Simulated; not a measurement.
# Al2H4Cl2: geometry optimisation

Aim: relax Al2H4Cl2 at this level.

The runs use an electronic-structure code; RKS PBE-D4/def2-SVP.

### 1 The starting structure

SMILES `[AlH2-]1[Cl+][AlH2-][Cl+]1`, 8 atoms, charge 0, spin multiplicity 1.

Atoms are counted from 1 here; the program's logs count them from 0.

Bond lengths: Al1–Cl2 2.333 Å, Al1–Cl4 2.333 Å, Al1–H5 1.587 Å, Al1–H6 1.587 Å, Cl2–Al3 2.333 Å, Al3–Cl4 2.333 Å, Al3–H7 1.587 Å, Al3–H8 1.587 Å. Angles: Cl2–Al1–Cl4 90.2°, Cl2–Al1–H5 108.0°, Cl2–Al1–H6 108.0°, Cl4–Al1–H5 108.0°, Cl4–Al1–H6 108.0°, H5–Al1–H6 128.0°, Al1–Cl2–Al3 89.8°, Cl2–Al3–Cl4 90.2°, Cl2–Al3–H7 108.0°, Cl2–Al3–H8 108.0°, Cl4–Al3–H7 108.0°, Cl4–Al3–H8 108.0°, H7–Al3–H8 128.0°, Al1–Cl4–Al3 89.8°.

As a file:

```xyz
8
Al2Cl2H4
Al   -0.6558    1.5000   -0.1872
Cl    1.3319    0.6710    0.7111
Al    0.6559   -1.5000    0.1869
Cl   -1.3370   -0.6719   -0.7005
H    -0.3087    2.2402   -1.5476
H    -1.5542    2.0264    1.0106
H     1.5524   -2.0161   -1.0169
H     0.3154   -2.2496    1.5438
```

### 2 Relaxation

The input, input.yaml:

```yaml
crystal:
  periodic: [false, false, false]
  atoms:
    - { symbol: Al, position_ang: [-0.655774, 1.500015, -0.187202] }
    - { symbol: Cl, position_ang: [1.331892, 0.671009, 0.711091] }
    - { symbol: Al, position_ang: [0.655947, -1.499987, 0.186853] }
    - { symbol: Cl, position_ang: [-1.337003, -0.671936, -0.700547] }
    - { symbol: H, position_ang: [-0.308656, 2.240163, -1.547631] }
    - { symbol: H, position_ang: [-1.554215, 2.026424, 1.010625] }
    - { symbol: H, position_ang: [1.552366, -2.016116, -1.016945] }
    - { symbol: H, position_ang: [0.315423, -2.249581, 1.543777] }
basis:
  gaussian: { orbitals: def2-SVP }
hamiltonian:
  xc: pbe
  dispersion: d4
output:
  forces: true
relax:
  f_tol: 0.003
  max_steps: 120
```

Run with:

```bash
> dft run input.yaml --threads 1 --pin off --max-ram 2560MiB --backend cpu --events-out ev --progress --plain --runs-dir out
```

What it wrote:

```text
Warning: RAYON_NUM_THREADS=1 ignored (pool sized by the plan → 1); use --threads N
The last accepted step is kept in <dir> (removed where the run ends without a failure and the disk answers)
Engine: dft, aarch64-unknown-linux-gnu
Functional definition: PBE
  parameter kappa = 0.804
  parameter beta = 0.06672455060314922
  exchange = pbe_x(kappa = kappa, mu = beta*pi^2/3)
  correlation = pbe_c(beta = beta)
1008 factors; their error is unknown
mean field evaluation 1: about -38276.5385 eV, gradient 1.9e1 eV
mean field evaluation 2: about -38277.5135 eV, gradient 1.1e1 eV
mean field evaluation 4: about -38278.0912 eV, gradient 3.8e-1 eV
mean field evaluation 8: about -38278.0303 eV, gradient 2.0e-2 eV
mean field -38278.03031431 eV, -1406.6916682700 hartree, gradient 9.6e-6 eV, S^2 0.000000; 0 other end points of the search recorded, 0 dependent functions left out
the calculation of the forces begins
reference -38278.03035950 eV, -1406.6916699308 hartree; 32, 32 occupied and 60, 60 virtual orbitals, 1008 factors
relax step   1: F+E_penalty+E_count = -38278.26196136 eV  Δ(F+E_penalty+E_count) = +0.000e0 eV  max|allowed force component| = 1.250e-2 eV/Å  Δτ_max = 0.0000 Å  (23 SCF iters, accepted)
these checks for a lower state are left out or cut short: starts, cluster_reference, orbital_swaps, neighbouring_geometries, increment
1008 factors; their error is unknown
mean field evaluation 16: about -38278.0304 eV, gradient 2.1e-5 eV
mean field -38278.03039650 eV, -1406.6916712907 hartree, gradient 2.8e-5 eV, S^2 0.000000; 0 other end points of the search recorded, 0 dependent functions left out
the calculation of the forces begins
reference -38278.03044169 eV, -1406.6916729513 hartree; 32, 32 occupied and 60, 60 virtual orbitals, 1008 factors
relax step   2: F+E_penalty+E_count = -38278.26197834 eV  Δ(F+E_penalty+E_count) = -1.698e-5 eV  max|allowed force component| = 6.724e-3 eV/Å  Δτ_max = 0.0019 Å  (18 SCF iters, accepted)
these checks for a lower state are left out or cut short: starts, cluster_reference, orbital_swaps, neighbouring_geometries, increment
1008 factors; their error is unknown
mean field -38278.03041295 eV, -1406.6916718948 hartree, gradient 9.8e-6 eV, S^2 0.000000; 0 other end points of the search recorded, 0 dependent functions left out
the calculation of the forces begins
reference -38278.03045814 eV, -1406.6916735556 hartree; 32, 32 occupied and 60, 60 virtual orbitals, 1008 factors
relax step   3: F+E_penalty+E_count = -38278.26198485 eV  Δ(F+E_penalty+E_count) = -6.509e-6 eV  max|allowed force component| = 1.853e-3 eV/Å  Δτ_max = 0.0008 Å  (18 SCF iters, accepted)
1008 factors; their error is unknown
mean field evaluation 32: about -38278.0304 eV, gradient 1.5e-3 eV
mean field -38278.03041295 eV, -1406.6916718948 hartree, gradient 9.8e-6 eV, S^2 0.000000; 1 other end points of the search recorded, 0 dependent functions left out
the calculation of the forces begins
reference -38278.03045814 eV, -1406.6916735556 hartree; 32, 32 occupied and 60, 60 virtual orbitals, 1008 factors
Total energy: -38278.26203004 eV, -1406.7001836661 hartree
Atom 0 at    -0.655751     1.499923    -0.187166 Å, force    -0.000867     0.001822    -0.000071 eV/Å
Atom 1 at     1.333092     0.671596     0.711531 Å, force     0.000864     0.000407     0.000158 eV/Å
Atom 2 at     0.655895    -1.499898     0.186864 Å, force     0.000721    -0.001853     0.000374 eV/Å
Atom 3 at    -1.338058    -0.672492    -0.701297 Å, force    -0.000631    -0.000362    -0.000633 eV/Å
Atom 4 at    -0.308973     2.240657    -1.547489 Å, force     0.000018    -0.000046     0.000007 eV/Å
Atom 5 at    -1.554316     2.026747     1.010514 Å, force     0.000061    -0.000244     0.000112 eV/Å
Atom 6 at     1.552491    -2.016650    -1.016674 Å, force    -0.000021     0.000047    -0.000002 eV/Å
Atom 7 at     0.315599    -2.249891     1.543739 Å, force    -0.000144     0.000229     0.000055 eV/Å
Dipole moment:    -0.000147    -0.000026     0.000302 e Å
```

It took 10 s on 1 thread of Arm Neoverse V2, shared host; peak memory 0.13 GiB.

Relaxation path:

```csv
step,energy from step 1 (eV),largest force component (eV/Å)
1,0.0000,0.0125
2,0.0000,0.0067
3,0.0000,0.0019
```

Bond lengths before and after, largest changes first:

```
   bond  before (Å)  after (Å)  change (Å)
Cl2–Al3       2.333      2.334      +0.001
Al1–Cl4       2.333      2.334      +0.001
Al3–Cl4       2.333      2.334      +0.001
Al1–Cl2       2.333      2.334      +0.001
 Al1–H5       1.587      1.587      +0.000
 Al3–H7       1.587      1.587      +0.000
 Al3–H8       1.587      1.587      +0.000
 Al1–H6       1.587      1.587      +0.000
```

### 3 Results

```
             quantity      value
        energy gained  0.0000 eV
root mean square move    0.001 Å
        dipole moment     0.00 D
```

What this shows: Bond lengths: Al1–Cl2 2.334 Å, Al1–Cl4 2.334 Å, Al1–H5 1.587 Å, Al1–H6 1.587 Å, Cl2–Al3 2.334 Å, Al3–Cl4 2.334 Å, Al3–H7 1.587 Å, Al3–H8 1.587 Å. Angles: Cl2–Al1–Cl4 90.2°, Cl2–Al1–H5 108.0°, Cl2–Al1–H6 108.0°, Cl4–Al1–H5 108.0°, Cl4–Al1–H6 108.0°, H5–Al1–H6 128.0°, Al1–Cl2–Al3 89.8°, Cl2–Al3–Cl4 90.2°, Cl2–Al3–H7 108.0°, Cl2–Al3–H8 108.0°, Cl4–Al3–H7 108.0°, Cl4–Al3–H8 108.0°, H7–Al3–H8 128.0°, Al1–Cl4–Al3 89.8°. No frequencies were computed here.
